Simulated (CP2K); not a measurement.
# B3LYP/6-31G(d) (spherical functions) run of AlNH2ClF (SMILES [NH2][Al]([F])[Cl])

Aim: the energy change on altering one bond length of AlNH2ClF at B3LYP/6-31G* (spherical functions), from 2 runs. 

The calculation is run with CP2K 2026.2.

1 further run of the same task is left out (set aside as unsound or not needed).

## Step 1: Starting point

AlNH2ClF: 6 atoms, total charge 0, spin state singlet. SMILES: `[NH2][Al]([F])[Cl]`. The shape is that of a PBE0-D4/def2-TZVP optimisation.

Bond lengths: N1–Al2 1.746 Å, Al2–F3 1.641 Å, Al2–Cl4 2.079 Å, N1–H5 1.006 Å, N1–H6 1.006 Å. Angles: N1–Al2–F3 119.8°, N1–Al2–Cl4 121.2°, F3–Al2–Cl4 119.0°, Al2–N1–H5 124.6°, Al2–N1–H6 124.3°, H5–N1–H6 111.1°.

## Step 2: A single-point energy at B3LYP/6-31G(d) (spherical functions)

run.inp reads:

```
&FORCE_EVAL
  METHOD Quickstep
  &DFT
    BASIS_SET_FILE_NAME ./6_31gs.basis
    POTENTIAL_FILE_NAME POTENTIAL
    &QS
      METHOD GAPW
      EPS_DEFAULT 1.0E-10
    &END QS
    &MGRID
      CUTOFF 280
      REL_CUTOFF 50
      NGRIDS 4
    &END MGRID
    &POISSON
      PERIODIC NONE
      POISSON_SOLVER WAVELET
    &END POISSON
    &SCF
      SCF_GUESS ATOMIC
      EPS_SCF 1.0E-07
      MAX_SCF 150
      ADDED_MOS 5
      &DIAGONALIZATION
        ALGORITHM STANDARD
      &END DIAGONALIZATION
      &MIXING
        METHOD DIRECT_P_MIXING
        ALPHA 0.4
      &END MIXING
    &END SCF
    &XC
      &XC_FUNCTIONAL
        &HYB_GGA_XC_B3LYP
        &END HYB_GGA_XC_B3LYP
      &END XC_FUNCTIONAL
      &HF
        FRACTION 0.2
        &SCREENING
          EPS_SCHWARZ 1.0E-10
        &END SCREENING
        &MEMORY
          MAX_MEMORY 1050
        &END MEMORY
      &END HF
    &END XC
    &PRINT
      &MOMENTS
        PERIODIC F
        REFERENCE COM
        MAX_MOMENT 1
      &END MOMENTS
      &MO ON
        ENERGIES T
        OCCUPATION_NUMBERS T
        NDIGITS 6
        &EACH
          QS_SCF 0
        &END EACH
        ADD_LAST NUMERIC
      &END MO
      &LOWDIN ON
      &END LOWDIN
      &HIRSHFELD OFF
      &END HIRSHFELD
    &END PRINT
  &END DFT
  &SUBSYS
    &CELL
      ABC 13.7 13.7 13.7
      PERIODIC NONE
    &END CELL
    &COORD
      UNIT bohr
      N     -0.2122162     1.8568449    -0.0487549
      Al     0.2881832    -1.3966966     0.1744217
      F      1.9687167    -2.5426265     2.5154144
      Cl    -1.2115034    -3.8728047    -2.4823442
      H      0.4654395     3.1397800     1.1807009
      H     -1.2190623     2.6947495    -1.4265543
    &END COORD
    &TOPOLOGY
      &CENTER_COORDINATES
      &END CENTER_COORDINATES
    &END TOPOLOGY
    &KIND N
      BASIS_SET 6-31Gs
      POTENTIAL ALL
      LEBEDEV_GRID 194
      RADIAL_GRID 100
    &END KIND
    &KIND Al
      BASIS_SET 6-31Gs
      POTENTIAL ALL
      LEBEDEV_GRID 194
      RADIAL_GRID 100
    &END KIND
    &KIND F
      BASIS_SET 6-31Gs
      POTENTIAL ALL
      LEBEDEV_GRID 194
      RADIAL_GRID 100
    &END KIND
    &KIND Cl
      BASIS_SET 6-31Gs
      POTENTIAL ALL
      LEBEDEV_GRID 194
      RADIAL_GRID 100
    &END KIND
    &KIND H
      BASIS_SET 6-31Gs
      POTENTIAL ALL
      LEBEDEV_GRID 194
      RADIAL_GRID 100
    &END KIND
  &END SUBSYS
&END FORCE_EVAL

&GLOBAL
  PROJECT_NAME run
  RUN_TYPE ENERGY
  PRINT_LEVEL MEDIUM
&END GLOBAL
```

Command:

```bash
$ OMP_NUM_THREADS=1 cp2k.psmp -i run.inp > run.out 2>&1
```

The log of the run (excerpt; [...] marks lines left out):

```text
CP2K| version string:                                       CP2K version 2026.2
[...]
 GLOBAL| Method name                                                        CP2K
[...]
 GLOBAL| Run type                                                         ENERGY
[...]
 DFT| Spin restricted Kohn-Sham (RKS) calculation                            RKS
 DFT| Multiplicity                                                             1
[...]
 DFT| Charge                                                                   0
[...]
 FUNCTIONAL| HYB_GGA_XC_B3LYP:
[...]
 QS| Method:                                                                GAPW
[...]
 QS| Density cutoff [a.u.]:                                                140.0
[...]
 QS| Relative density cutoff [a.u.]:                                        25.0
[...]
                             - Atoms:                                          6
[...]
                             - Spherical basis functions:                     68
[...]
 Number of electrons:                                                         48
[...]
     1 P_Mix/Diag. 0.40E+00    7.8     0.69796742      -858.8500257131 -8.59E+02
[...]
    15 DIIS/Diag.  0.80E-07    3.1     0.00000006      -858.5998366689 -3.41E-13
  *** SCF run converged in    15 steps ***
[...]
  Overlap energy of the core charge distribution:               0.00000051613822
  Self energy of the core charge distribution:               -459.96860698639841
  Core Hamiltonian energy:                                   -409.29304227242972
  Hartree energy:                                             111.28163585707931
  Exchange-correlation energy:                                -12.40109940462419
  Hartree-Fock Exchange energy:                               -12.65587689864796
[...]
                     Mulliken Population Analysis
 #  Atom  Element  Kind  Atomic population                           Net charge
       1     N        1          7.871010                             -0.871010
       2     Al       2         12.102994                              0.897006
       3     F        3          9.449248                             -0.449248
       4     Cl       4         17.258662                             -0.258662
       5     H        5          0.658269                              0.341731
       6     H        5          0.659816                              0.340184
 # Total charge                             48.000000                  0.000000
[...]
  Dipole moment [Debye]
    X= -0.3258704E+00 Y=  0.2725307E+01 Z= -0.4691988E-01  Total=      2.7451218
 ENERGY| Total FORCE_EVAL ( QS ) energy [hartree]           -858.599836668903436
[...]
```

Wall time 54 s (1 thread of Arm Neoverse V2, shared host); peak memory 1.1 GiB.

## Step 3: The distorted shape

molecule.xyz reads:

```xyz
6

N     -0.291616     0.643119    -0.351130
Al    -0.026816    -1.078581    -0.233030
F      0.862484    -1.684981     1.005770
Cl    -0.820416    -2.388881    -1.638930
H      0.246300     1.661500     0.624800
H     -0.824416     1.086519    -1.080230
```

run.inp reads:

```
&GLOBAL
 PROJECT run
 RUN_TYPE ENERGY
 PRINT_LEVEL MEDIUM
&END GLOBAL

&FORCE_EVAL
 METHOD QS
 &DFT
  BASIS_SET_FILE_NAME ./6_31gs.basis
  POTENTIAL_FILE_NAME POTENTIAL
  CHARGE 0
  MULTIPLICITY 1
  &QS
   METHOD GAPW
   EPS_DEFAULT 1.0E-10
  &END QS
  # plane-wave cutoff in Ry
  &MGRID
   CUTOFF 280
   REL_CUTOFF 50
   NGRIDS 4
  &END MGRID
  &POISSON
   PERIODIC NONE
   POISSON_SOLVER WAVELET
  &END POISSON
  &SCF
   SCF_GUESS ATOMIC
   EPS_SCF 1.0E-07
   MAX_SCF 150
   ADDED_MOS 5
   &DIAGONALIZATION
    ALGORITHM STANDARD
   &END DIAGONALIZATION
   &MIXING
    METHOD DIRECT_P_MIXING
    ALPHA 0.4
   &END MIXING
  &END SCF
  &XC
   &XC_FUNCTIONAL
    &HYB_GGA_XC_B3LYP
    &END HYB_GGA_XC_B3LYP
   &END XC_FUNCTIONAL
   # exact exchange
   &HF
    FRACTION 0.2
    &SCREENING
     EPS_SCHWARZ 1.0E-10
     SCREEN_ON_INITIAL_P F
    &END SCREENING
    &INTERACTION_POTENTIAL
     POTENTIAL_TYPE COULOMB
    &END INTERACTION_POTENTIAL
    &MEMORY
     MAX_MEMORY 1050
    &END MEMORY
   &END HF
  &END XC
  &PRINT
   &MOMENTS
    PERIODIC F
    REFERENCE COM
    MAX_MOMENT 1
   &END MOMENTS
   &MO ON
    ENERGIES T
    OCCUPATION_NUMBERS T
    NDIGITS 6
    &EACH
     QS_SCF 0
    &END EACH
    ADD_LAST NUMERIC
   &END MO
   &LOWDIN ON
   &END LOWDIN
   &HIRSHFELD OFF
   &END HIRSHFELD
  &END PRINT
 &END DFT
 &SUBSYS
  &CELL
   ABC [angstrom] 14.1 14.1 14.1
   PERIODIC NONE
  &END CELL
  &TOPOLOGY
   COORD_FILE_NAME molecule.xyz
   COORD_FILE_FORMAT XYZ
   &CENTER_COORDINATES
   &END CENTER_COORDINATES
  &END TOPOLOGY
  &KIND N
   BASIS_SET 6-31Gs
   POTENTIAL ALL
   LEBEDEV_GRID 194
   RADIAL_GRID 100
  &END KIND
  &KIND Al
   BASIS_SET 6-31Gs
   POTENTIAL ALL
   LEBEDEV_GRID 194
   RADIAL_GRID 100
  &END KIND
  &KIND F
   BASIS_SET 6-31Gs
   POTENTIAL ALL
   LEBEDEV_GRID 194
   RADIAL_GRID 100
  &END KIND
  &KIND Cl
   BASIS_SET 6-31Gs
   POTENTIAL ALL
   LEBEDEV_GRID 194
   RADIAL_GRID 100
  &END KIND
  &KIND H
   BASIS_SET 6-31Gs
   POTENTIAL ALL
   LEBEDEV_GRID 194
   RADIAL_GRID 100
  &END KIND
 &END SUBSYS
&END FORCE_EVAL
```

Command:

```bash
$ OMP_NUM_THREADS=1 cp2k.psmp -i run.inp > run.out 2>&1
```

The log of the run (excerpt; [...] marks lines left out):

```text
CP2K| version string:                                       CP2K version 2026.2
[...]
 GLOBAL| Method name                                                        CP2K
[...]
 GLOBAL| Run type                                                         ENERGY
[...]
 DFT| Spin restricted Kohn-Sham (RKS) calculation                            RKS
 DFT| Multiplicity                                                             1
[...]
 DFT| Charge                                                                   0
[...]
 FUNCTIONAL| HYB_GGA_XC_B3LYP:
[...]
 QS| Method:                                                                GAPW
[...]
 QS| Density cutoff [a.u.]:                                                140.0
[...]
 QS| Relative density cutoff [a.u.]:                                        25.0
[...]
                             - Atoms:                                          6
[...]
                             - Spherical basis functions:                     68
[...]
 Number of electrons:                                                         48
[...]
     1 P_Mix/Diag. 0.40E+00    7.6     0.68443596      -858.6538080363 -8.59E+02
[...]
    15 DIIS/Diag.  0.19E-06    3.0     0.00000006      -858.5159689753 -1.93E-12
  *** SCF run converged in    15 steps ***
[...]
  Overlap energy of the core charge distribution:               0.00000028264487
  Self energy of the core charge distribution:               -459.96860698639841
  Core Hamiltonian energy:                                   -409.65641767716738
  Hartree energy:                                             111.61813815274944
  Exchange-correlation energy:                                -12.29419025780421
  Hartree-Fock Exchange energy:                               -12.62252838597336
[...]
  Dipole moment [Debye]
    X= -0.3108508E+00 Y=  0.2782820E+01 Z= -0.1477239E-01  Total=      2.8001671
 ENERGY| Total FORCE_EVAL ( QS ) energy [hartree]           -858.515968975267810
[...]
```

Wall time 52 s (1 thread of Arm Neoverse V2, shared host); peak memory 1.1 GiB.

## Step 4: Results

At B3LYP/6-31G* (spherical functions):

```
                                                         quantity          value
                                        first shape: total energy  -858.59984 Eh
                                       first shape: dipole moment         2.75 D
                                         first shape: HOMO energy       -7.49 eV
                                         first shape: LUMO energy       -0.75 eV
                                       first shape: HOMO–LUMO gap        6.73 eV
                                    distorted shape: total energy  -858.51597 Eh
                                   distorted shape: dipole moment         2.80 D
                                     distorted shape: HOMO energy       -7.35 eV
                                     distorted shape: LUMO energy       -1.92 eV
                                   distorted shape: HOMO–LUMO gap        5.43 eV
energy change with the N1–H5 bond stretched from 1.006 to 1.510 Å       2.282 eV
```

What this shows: With the N1–H5 bond stretched from 1.006 to 1.510 Å the energy rises by 2.28 eV (220 kJ/mol). The first shape isn't relaxed at this level, so the change isn't measured from a minimum.
